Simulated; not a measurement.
**Alloy of CuInSe2 and CuInS2 (25 of 32 Se sites exchanged), 64 atoms with displaced atoms**


Method: density functional theory, PAW datasets, plane waves.

## 1. The system as built

64 atoms (16 Cu, 16 In, 25 S, 7 Se); a = 11.089 Å, b = 11.089 Å, c = 11.165 Å, α = 90.00°, β = 90.00°, γ = 90.00°. All atoms were shaken off their sites by about 0.14 Å along each axis.

The runs, in order: (2) r²SCAN single point at the single k point (¼, ¼, ¼), on 1 × NVIDIA GB300 Max-Q with 8 threads of Arm Neoverse-V2.

## 2. r²SCAN single point

File in.yaml:

```yaml
crystal:
  lattice:
    - [11.088591, -0.000098, -0.000007]
    - [-0.000098, 11.088591, -0.000007]
    - [-0.000007, -0.000007, 11.164611]
  atoms:
    - { symbol: Cu, position: [0.003503, 0.013266, 0.010778] }
    - { symbol: Cu, position: [0.005559, 0.499152, 0.007768] }
    - { symbol: Cu, position: [0.508477, 0.964995, 0.973781] }
    - { symbol: Cu, position: [0.494250, 0.496547, 0.014380] }
    - { symbol: Cu, position: [0.007683, 0.246751, 0.247567] }
    - { symbol: Cu, position: [0.993561, 0.754108, 0.238556] }
    - { symbol: Cu, position: [0.484853, 0.252530, 0.246858] }
    - { symbol: Cu, position: [0.507512, 0.752793, 0.252867] }
    - { symbol: Cu, position: [0.258206, 0.983830, 0.745417] }
    - { symbol: Cu, position: [0.256419, 0.499335, 0.744691] }
    - { symbol: Cu, position: [0.732134, 0.024373, 0.760819] }
    - { symbol: Cu, position: [0.748109, 0.487142, 0.759178] }
    - { symbol: Cu, position: [0.235943, 0.259251, 0.496196] }
    - { symbol: Cu, position: [0.255118, 0.737578, 0.485345] }
    - { symbol: Cu, position: [0.736944, 0.269016, 0.510921] }
    - { symbol: Cu, position: [0.726748, 0.752983, 0.528078] }
    - { symbol: In, position: [0.991538, 0.994357, 0.508692] }
    - { symbol: In, position: [0.011601, 0.518194, 0.515446] }
    - { symbol: In, position: [0.499228, 0.002083, 0.501817] }
    - { symbol: In, position: [0.496109, 0.495446, 0.508009] }
    - { symbol: In, position: [0.249626, 0.007803, 0.247677] }
    - { symbol: In, position: [0.237600, 0.506638, 0.241856] }
    - { symbol: In, position: [0.735274, 0.998631, 0.245123] }
    - { symbol: In, position: [0.740930, 0.509174, 0.255298] }
    - { symbol: In, position: [0.252274, 0.244116, 0.995494] }
    - { symbol: In, position: [0.246255, 0.740320, 0.974997] }
    - { symbol: In, position: [0.761006, 0.246960, 0.996003] }
    - { symbol: In, position: [0.758550, 0.769902, 0.019554] }
    - { symbol: In, position: [0.999561, 0.225166, 0.732837] }
    - { symbol: In, position: [0.989088, 0.728158, 0.760636] }
    - { symbol: In, position: [0.524566, 0.263671, 0.748761] }
    - { symbol: In, position: [0.475178, 0.753516, 0.746419] }
    - { symbol: S, position: [0.116867, 0.111729, 0.130337] }
    - { symbol: S, position: [0.088303, 0.608740, 0.147204] }
    - { symbol: S, position: [0.589376, 0.135446, 0.117258] }
    - { symbol: S, position: [0.602803, 0.617836, 0.122342] }
    - { symbol: S, position: [0.142017, 0.115427, 0.618273] }
    - { symbol: S, position: [0.131673, 0.605179, 0.646894] }
    - { symbol: S, position: [0.642003, 0.142122, 0.611064] }
    - { symbol: S, position: [0.652315, 0.648142, 0.631095] }
    - { symbol: S, position: [0.391228, 0.874494, 0.146576] }
    - { symbol: S, position: [0.915754, 0.885011, 0.135343] }
    - { symbol: S, position: [0.358564, 0.137754, 0.381568] }
    - { symbol: S, position: [0.374485, 0.636522, 0.373681] }
    - { symbol: S, position: [0.104571, 0.836827, 0.360690] }
    - { symbol: S, position: [0.607401, 0.865774, 0.371062] }
    - { symbol: S, position: [0.368441, 0.103543, 0.883397] }
    - { symbol: S, position: [0.870516, 0.101151, 0.876991] }
    - { symbol: S, position: [0.883342, 0.596894, 0.852145] }
    - { symbol: S, position: [0.348065, 0.362704, 0.634644] }
    - { symbol: S, position: [0.368843, 0.887536, 0.602540] }
    - { symbol: S, position: [0.860987, 0.379091, 0.607280] }
    - { symbol: S, position: [0.880108, 0.853682, 0.623576] }
    - { symbol: S, position: [0.142546, 0.383057, 0.887821] }
    - { symbol: S, position: [0.132599, 0.876706, 0.871611] }
    - { symbol: S, position: [0.641570, 0.387011, 0.882135] }
    - { symbol: S, position: [0.627834, 0.886843, 0.857700] }
    - { symbol: Se, position: [0.386447, 0.382585, 0.125857] }
    - { symbol: Se, position: [0.909651, 0.367027, 0.119851] }
    - { symbol: Se, position: [0.870955, 0.176587, 0.355102] }
    - { symbol: Se, position: [0.888067, 0.639078, 0.382043] }
    - { symbol: Se, position: [0.125987, 0.367333, 0.392767] }
    - { symbol: Se, position: [0.660766, 0.371296, 0.379728] }
    - { symbol: Se, position: [0.390413, 0.611972, 0.875420] }
  symmetry: { detect: false }
kpoints:
  mp_grid: { grid: [1, 1, 1], shift: [0.25, 0.25, 0.25] }
hamiltonian:
  xc: r2scan
scf:
  occupations: { method: fermi_dirac, width: 0.01 }
output:
  forces: true
  eigenvalues: true
  populations: true
  eigenstates: { kpoints: [[0.25, 0.25, 0.25]], e_range: [-6.0, 6.0], localisation: true }
```

Run with:

```console
dft run in.yaml --threads 8 --pin off --max-ram 118750MiB --runs-dir r --events-out ev --progress --plain --backend cuda --devices 0,
```

The log of this run was not kept. Its report gave:

```tsv
item	value
plane waves	34849
k points	1
bands	465
electrons	774
SCF iterations	15
free energy (eV)	-256905.0217
E at zero smearing (eV)	-256905.0217
Fermi energy (eV)	8.756
largest force (eV/Å)	8.011 on atom 40
```

Wall time 8.8 s (1 × NVIDIA GB300 Max-Q with 8 threads of Arm Neoverse-V2, shared host); peak host memory 4.2 GiB.

Spacing of the frontier levels at the single k point (¼, ¼, ¼): 0.86 eV (8.326 to 9.186 eV).

The states next to the gap (eigenstates.tsv), from the top filled level:

```tsv
level (eV)	spin	filling	atoms sharing it	main element	its share	largest atom
-0.41	both	2.00	28.1	Cu	0.55	–
-0.28	both	2.00	27.6	Cu	0.53	–
-0.25	both	2.00	30.6	Cu	0.52	–
-0.10	both	2.00	31.7	Cu	0.48	–
0.00	both	2.00	15.5	Cu	0.48	Cu2 (0.17)
0.86	both	0.00	13.9	S	0.49	In28 (0.19)
1.05	both	0.00	27.8	S	0.44	In26 (0.11)
1.17	both	0.00	19.6	S	0.39	In20 (0.15)
```

Forces on the displaced atoms, rms: Cu 2.40, In 2.76, S 2.93, Se 3.52 eV/Å; the largest is 8.01 eV/Å.

## 3. Summary of results

| level | time | top filled to lowest empty (eV) |
| --- | --- | --- |
| r²SCAN | 8.8 s (GPU) | 0.86 |

**Reading.** No spin–orbit coupling is included; with elements this heavy it would shift the edges. With one k point the spacing samples only the states that fold onto it, so it can exceed the gap over the zone.
